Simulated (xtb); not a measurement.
**C4H7As (SMILES C=C1C[AsH]C1) at GFN0-xTB**

Aim: the vertical singlet–triplet gap of C4H7As at GFN0-xTB, from 2 runs. 

The results are computed with xtb 6.7.1.

14 further runs of the same task are left out: 14 set aside as unsound or not needed.

## (1) The structure to begin with

C4H7As has 12 atoms, charge 0, and is taken as a singlet. As SMILES, `C=C1C[AsH]C1`. Geometry: a GFN2-xTB relaxation, a rough one for these elements and not checked as a minimum.

Bond lengths: C1–C2 1.319 Å, C2–C3 1.500 Å, C3–As4 2.001 Å, C2–C5 1.500 Å, As4–C5 2.001 Å, C1–H6 1.078 Å, C1–H7 1.078 Å, C3–H8 1.090 Å, C3–H9 1.094 Å, As4–H10 1.513 Å, C5–H11 1.090 Å, C5–H12 1.094 Å. Some angles: C1–C2–C3 128.6°, C1–C2–C5 128.5°, C3–C2–C5 102.1°, C2–C3–As4 89.7°, C3–As4–C5 71.3°, C2–C5–As4 89.7°, C2–C1–H6 121.7°, C2–C1–H7 121.7°, C2–C3–H8 115.6°, C2–C3–H9 111.7°.

## (2) Energy and gradient at GFN0-xTB

The input, input.xyz:

```xyz
12
C4H7As
C     -1.34172000     0.98403000     0.30585000
C     -0.41059000     0.06170000     0.15616000
C      0.76309000    -0.23561000     1.04224000
As     1.82848000    -0.76981000    -0.56517000
C     -0.11292000    -0.77804000    -1.05102000
H     -2.08711000     1.16349000    -0.45179000
H     -1.39925000     1.59204000     1.19418000
H      1.10022000     0.58892000     1.67062000
H      0.58278000    -1.11261000     1.67100000
H      2.02823000     0.65969000    -1.01895000
H     -0.43766000    -0.36314000    -2.00512000
H     -0.51354000    -1.79065000    -0.94801000
```

Started as:

```sh
$ xtb --gfn 0 --uhf 0 --grad -- input.xyz > input.out
```

The log of the run:

```text
* xtb version 6.7.1
[...]
          :  # basis functions                  40          :
[...]
          :  # electrons                        28          :
[...]
 Zeroth order Hamiltonian       ...        0 min,  0.000 sec (  9.930%)
[...]
         ::                     SUMMARY                     ::
         :::::::::::::::::::::::::::::::::::::::::::::::::::::
         :: total energy             -14.740443991387 Eh    ::
         :: gradient norm              0.017917301689 Eh/a0 ::
         :: HOMO-LUMO gap              4.301188780804 eV    ::
         ::.................................................::
         :: H0 energy                -14.934385113402 Eh    ::
         :: repulsion energy           0.212675757288 Eh    ::
         :: electrostat energy        -0.015258542035 Eh    ::
         :: -> Gsolv                   0.000000000000 Eh    ::
         ::    -> Gsasa                0.000000000000 Eh    ::
         ::    -> Gshift               0.000000000000 Eh    ::
         :: dispersion energy         -0.003476093238 Eh    ::
         :: short-range corr.          0.000000000000 Eh    ::
         :: add. restraining           0.000000000000 Eh    ::
         :: total charge               0.000000000000 e     ::
         :::::::::::::::::::::::::::::::::::::::::::::::::::::
[...]
        14        2.0000           -0.4139165             -11.2632 (HOMO)
        15                         -0.2558507              -6.9621 (LUMO)
[...]
     #   Z          covCN         q      C6AA      α(0)
     1   6 C        2.836    -0.457    44.187    10.859
     2   6 C        3.457     0.169    21.821     7.077
     3   6 C        3.781    -0.205    27.481     7.559
     4  33 As       3.325    -0.033   237.635    28.007
     5   6 C        3.781    -0.205    27.483     7.559
     6   1 H        0.926     0.164     1.303     1.785
     7   1 H        0.926     0.164     1.303     1.785
     8   1 H        0.925     0.088     1.900     2.155
     9   1 H        0.924     0.088     1.895     2.153
    10   1 H        0.970     0.051     2.297     2.369
    11   1 H        0.925     0.088     1.899     2.155
    12   1 H        0.924     0.088     1.895     2.153
[...]
          | TOTAL ENERGY              -14.740443991387 Eh   |
          | GRADIENT NORM               0.017917301689 Eh/α |
          | HOMO-LUMO GAP               4.301188780804 eV   |
           -------------------------------------------------
[...]
```

Standard error:

```text
normal termination of xtb
```

Run time: 0.056 s. Hardware: 1 thread of Intel Xeon Platinum 8559C (Emerald Rapids), shared host.

## (3) The triplet

The input, struc.xyz:

```xyz
12
C4H7As
C     -1.341720     0.984030     0.305850
C     -0.410590     0.061700     0.156160
C      0.763090    -0.235610     1.042240
As     1.828480    -0.769810    -0.565170
C     -0.112920    -0.778040    -1.051020
H     -2.087110     1.163490    -0.451790
H     -1.399250     1.592040     1.194180
H      1.100220     0.588920     1.670620
H      0.582780    -1.112610     1.671000
H      2.028230     0.659690    -1.018950
H     -0.437660    -0.363140    -2.005120
H     -0.513540    -1.790650    -0.948010
```

Started as:

```sh
$ xtb struc.xyz --grad --chrg 0 -u 2 --gfn 0 > xtb.out 2> xtb.err
```

The log of the run:

```text
* xtb version 6.7.1
[...]
          :  # basis functions                  40          :
[...]
          :  # electrons                        28          :
[...]
 Zeroth order Hamiltonian       ...        0 min,  0.001 sec ( 11.055%)
[...]
         ::                     SUMMARY                     ::
         :::::::::::::::::::::::::::::::::::::::::::::::::::::
         :: total energy             -14.582438380240 Eh    ::
         :: gradient norm              0.124195804966 Eh/a0 ::
         :: HOMO-LUMO gap              0.177688118814 eV    ::
         ::.................................................::
         :: H0 energy                -14.776379502256 Eh    ::
         :: repulsion energy           0.212675757288 Eh    ::
         :: electrostat energy        -0.015258542035 Eh    ::
         :: -> Gsolv                   0.000000000000 Eh    ::
         ::    -> Gsasa                0.000000000000 Eh    ::
         ::    -> Gshift               0.000000000000 Eh    ::
         :: dispersion energy         -0.003476093238 Eh    ::
         :: short-range corr.          0.000000000000 Eh    ::
         :: add. restraining           0.000000000000 Eh    ::
         :: total charge               0.000000000000 e     ::
         :::::::::::::::::::::::::::::::::::::::::::::::::::::
[...]
        15        0.9688           -0.2558507              -6.9621 (HOMO)
        16        0.0312           -0.2493208              -6.7844 (LUMO)
[...]
     #   Z          covCN         q      C6AA      α(0)
     1   6 C        2.836    -0.457    44.187    10.859
     2   6 C        3.457     0.169    21.821     7.077
     3   6 C        3.781    -0.205    27.481     7.559
     4  33 As       3.325    -0.033   237.635    28.007
     5   6 C        3.781    -0.205    27.483     7.559
     6   1 H        0.926     0.164     1.303     1.785
     7   1 H        0.926     0.164     1.303     1.785
     8   1 H        0.925     0.088     1.900     2.155
     9   1 H        0.924     0.088     1.895     2.153
    10   1 H        0.970     0.051     2.297     2.369
    11   1 H        0.925     0.088     1.899     2.155
    12   1 H        0.924     0.088     1.895     2.153
[...]
          | TOTAL ENERGY              -14.582438380240 Eh   |
          | GRADIENT NORM               0.124195804966 Eh/α |
          | HOMO-LUMO GAP               0.177688118814 eV   |
           -------------------------------------------------
[...]
```

Standard error:

```text
normal termination of xtb
```

It took 0.052 s on 1 thread of Intel Xeon Platinum 8559C (Emerald Rapids), shared host.

## (4) What came out

Level: GFN0-xTB.

```
                                        quantity         value
                           singlet: total energy  -14.74044 Eh
                          singlet: dipole moment        1.21 D
                            singlet: HOMO energy     -11.26 eV
                            singlet: LUMO energy      -6.96 eV
                          singlet: HOMO–LUMO gap       4.30 eV
                      singlet: dispersion energy  -9.13 kJ/mol
               singlet: largest force on an atom    0.461 eV/Å
         singlet: mean polarisability (D4 model)    75.6 bohr³
                           triplet: total energy  -14.58244 Eh
                          triplet: dipole moment        4.19 D
            triplet: HOMO energy (partly filled)      -6.96 eV
                            triplet: LUMO energy      -6.78 eV
                      triplet: dispersion energy  -9.13 kJ/mol
               triplet: largest force on an atom    4.082 eV/Å
         triplet: mean polarisability (D4 model)    75.6 bohr³
vertical energy of the triplet above the singlet      4.300 eV
```

**Reading.** The method runs without spin polarisation, so open shells lack the exchange term that lowers high spin: such gaps come out too high and can have the wrong sign. The largest force (singlet) is 0.46 eV/Å: the shape isn't a stationary point for this species at this level. At this shape the triplet lies 4.30 eV (415 kJ/mol) above the singlet.
